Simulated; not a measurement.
# Sc2Mo: what a guessed cell relaxes into, part 2 of 2

The task: take a trial cell of Sc2Mo to zero force and stress.

DFT PBE, scalar-relativistic, plane waves, PAW. Earlier steps stand in the parts before.

### 4 Spin check on a coarse mesh

File input.yaml:

```yaml
crystal:
  lattice:
    - [0.0, 3.2494853195, 3.2494853195]
    - [3.2494853195, 0.0, 3.2494853195]
    - [3.2494853195, 3.2494853195, 0.0]
  atoms:
    - { symbol: Sc, position: [0.25, 0.25, 0.25], spin: 1.0 }
    - { symbol: Sc, position: [0.75, 0.75, 0.75], spin: 1.0 }
    - { symbol: Mo, position: [0.0, 0.0, 0.0], spin: 1.0 }
basis:
  ecutwfc: 420
kpoints:
  mp_grid: { grid: [4, 4, 4] }
hamiltonian:
  xc: pbe
scf:
  occupations: { method: gaussian, width: 0.1 }
  lower_state_search: "off"
output:
  forces: true
  stress: true
  eigenvalues: true
  populations: true
magnetization:
  spin_polarized: true
```

The run is started by

```
dft run input.yaml --threads 1 --pin off --max-ram 2560MiB --backend cpu --events-out ev --progress --plain --runs-dir out
```

The log of the run, shortened:

```text
[...]
SCF converged after 17 iterations
Magnetization: 0.0000 μB (18.0000 up, 18.0000 down)
Absolute magnetization: 0.0000 μB (∫|ρ↑−ρ↓|, with the PAW one-centre terms)
Spin contamination: 0.0000 ħ² per cell (⟨S²⟩ above its minimum at these occupations)
Per-site moments (μB) at R_I (Å): [(2.070581437522731e-6, 1.1608314448135324), (2.0705814375612267e-6, 1.1608314448135322), (7.986535194856729e-6, 1.1608314448135322)]
Free energy (F): -9225.722827 eV
[...]
E sigma→0 (E₀):  -9225.712312 eV
Entropy (-TS):   -0.021032 eV (-7.011 meV/atom)
Fermi energy:    10.629034 eV
[...]
--- Forces (eV/Å), atoms counted from 1 ---
  atom   1  Sc     0.00000000    -0.00000000    -0.00000000
  atom   2  Sc     0.00000000    -0.00000000    -0.00000000
  atom   3  Mo    -0.00000000     0.00000000    -0.00000000
[...]
--- Stress (GPa, compression-positive) ---
       -0.430563       0.000000      -0.000000
        0.000000      -0.430563       0.000000
       -0.000000       0.000000      -0.430563
  P = ⅓ Tr σ = -0.4306 GPa (-4.306 kbar)
--- Band table (eV; the first three rows and the last of 16) ---
  k-point 0 ↑: bands = ["-48.6741", "-38.1220", "-38.0590", "-22.8686", "-22.8686", "-22.8686", "-16.8553", "-16.8553", "-16.8553", "-16.6535", "-16.6535", "-16.6535", "5.9273", "9.3372", "9.3372", "10.3767", "10.3767", "10.3767", "11.1207", "11.1207", "11.1207", "14.2897", "14.2897", "14.8104"]
[...]
--- Löwdin populations: 3 sites ---
  site symbol       q [e]    m [muB]
     0     Sc     10.5232     0.0000
     1     Sc     10.5232     0.0000
     2     Mo     14.8312     0.0000
  spilling = 0.003400 (of n_electrons = 36.000000)
```

Run time: 8.6 s. Hardware: 1 thread of AMD EPYC (Zen 3), shared host; peak memory 0.35 GiB.

Site by site:

| atom | Löwdin electrons |
| --- | --- |
| Sc1 | 10.52 |
| Sc2 | 10.52 |
| Mo3 | 14.83 |

The same cell is solved with trial moments on Mo and Sc. The largest site moment that stays is 0.00 μB and the cell's total 0.00 μB. The workflow keeps spin only above 0.25 μB on a site, so the next run goes without spin.

### 5 Final relaxation

The end of the coarse run is made exact in the group found at a tolerance of 0.06 Å and reduced to its primitive cell.

File input.yaml:

```yaml
crystal:
  lattice:
    - [0.0, 3.2494853195, 3.2494853195]
    - [3.2494853195, 0.0, 3.2494853195]
    - [3.2494853195, 3.2494853195, 0.0]
  atoms:
    - { symbol: Sc, position: [0.25, 0.25, 0.25] }
    - { symbol: Sc, position: [0.75, 0.75, 0.75] }
    - { symbol: Mo, position: [0.0, 0.0, 0.0] }
basis:
  ecutwfc: 420
kpoints:
  mp_grid: { grid: [12, 12, 12] }
hamiltonian:
  xc: pbe
scf:
  occupations: { method: gaussian, width: 0.1 }
output:
  forces: true
  stress: true
  eigenvalues: true
relax:
  adjacent_minimum: "off"
  f_tol: 0.01
  max_steps: 80
  cell: { stress_tol: 0.05 }
```

The run is started by

```
dft run input.yaml --threads 1 --pin off --max-ram 2560MiB --backend cpu --events-out ev --progress --plain --runs-dir out
```

The log of the run, shortened:

```text
Warning: RAYON_NUM_THREADS=1 ignored (pool sized by the plan → 1); use --threads N
[...]
[... 4 set-up lines as earlier in the session ...]
[...]
Crystal: 3 atoms, lattice volume = 68.624 Å³
Basis set: ecut = 420 eV, 1363 PW (Γ), exchange–correlation on 64×64×64 points (8 copies of the dense FFT grid, shifted against one another)
Bands: 22, of which v1, the nominal top of the filled ones, is band 18 counted from 1 (17 counted from 0)
[... 1 set-up line as earlier in the session ...]
Space group: Fm-3m (ITA 225), of the structure as read, at distance tolerance 4.1e-5 Å
k-points: 72 of 1728
[...]
SCF iter   1: F=—  HF=-9225.730802 eV  |F-HF|=—  |Δ(HF+E_count)|=         —  Δρ=9.18e-3  dr2=1.25e-1  ethr=1.77e-3  ⟨swp⟩=3.5  Hψ=5598  notcnv=0
[...]
--- Stress (GPa, compression-positive) ---
        0.036200       0.000000       0.000000
        0.000000       0.036200      -0.000000
        0.000000      -0.000000       0.036200
  P = ⅓ Tr σ = 0.0362 GPa (0.362 kbar)
--- Band table (eV; the first three rows and the last of 72) ---
[... band rows left out ...]
[...]
--- Relaxed structure (2 steps of the walk, 2 accepted, 1 SCFs on fresh bases) ---
  F+E_penalty+E_count = -9225.71825464 eV   max|allowed force component| = 9.560e-17 eV/Å   (the final SCF, on the basis selected at the relaxed cell)
  cell:  # Å, volume = 68.5277 Å³
    - [4.10018218272067e-35, 3.247970756179483, 3.247970756179483]
    - [3.247970756179483, -2.2690328583988173e-35, 3.247970756179483]
    - [3.247970756179483, 3.247970756179483, 1.2738430082238976e-35]
  atoms:
    - { symbol: Sc, position: [0.25000000000000006, 0.25000000000000006, 0.25000000000000006] }
    - { symbol: Sc, position: [0.7500000000000001, 0.7500000000000001, 0.7500000000000001] }
    - { symbol: Mo, position: [-3.97440312271403e-35, 4.813015043752719e-35, 2.3280484311043345e-35] }
```

It took 42 s on 1 thread of AMD EPYC (Zen 3), shared host; peak memory 0.44 GiB.

Step by step:

```csv
step,energy from step 1 (eV/cell),largest force component (eV/Å),pressure (GPa),volume (Å³)
1,0.0000,0.0000,-0.06,68.62
2,0.0000,0.0000,0.04,68.53
3,0.0000,0.0000,0.04,68.53
```

Step 1 is the start. Step 3 repeats the geometry before it on a plane-wave basis chosen anew for that cell, so its energy need not be comparable with the rows above.

Lengths and angles in the start's conventional setting:

|  | before | after | change |
| --- | --- | --- | --- |
| a (Å) | 6.499 | 6.496 | 0.0 % |
| b (Å) | 6.499 | 6.496 | 0.0 % |
| c (Å) | 6.499 | 6.496 | 0.0 % |
| volume (Å³/atom) | 22.87 | 22.84 | -0.1 % |
| shortest distance (Å) | 2.814 | 2.813 | 0.0 % |
| space group (0.01 Å) | Fm-3m | Fm-3m | same |

Forces and stress were held to the start's 48 operations: a distortion of lower symmetry was not tested.

### 6 What came out

This closing draws on all 2 parts. Changes of volume or cell count from the first structure of part 1.

```
                              quantity                                                                      value
symmetry at the end (tolerance 0.05 Å)                                                space group Fm-3m (No. 225)
                     conventional cell  a = 6.496 Å, b = 6.496 Å, c = 6.496 Å, α = 90.00°, β = 90.00°, γ = 90.00°
                                volume                                                              22.84 Å³/atom
              energy over the elements                                                              +0.64 eV/atom
                       gap on the mesh                                                               none (metal)
```

What this shows: The space group Fm-3m (No. 225) is kept, and the volume per atom grows by 42.3 % from the first guess. With a positive formation energy it can't be a ground state. No finished test with a distortion of lower symmetry is shown, so the end may be a saddle point. Other magnetic orders were not searched.
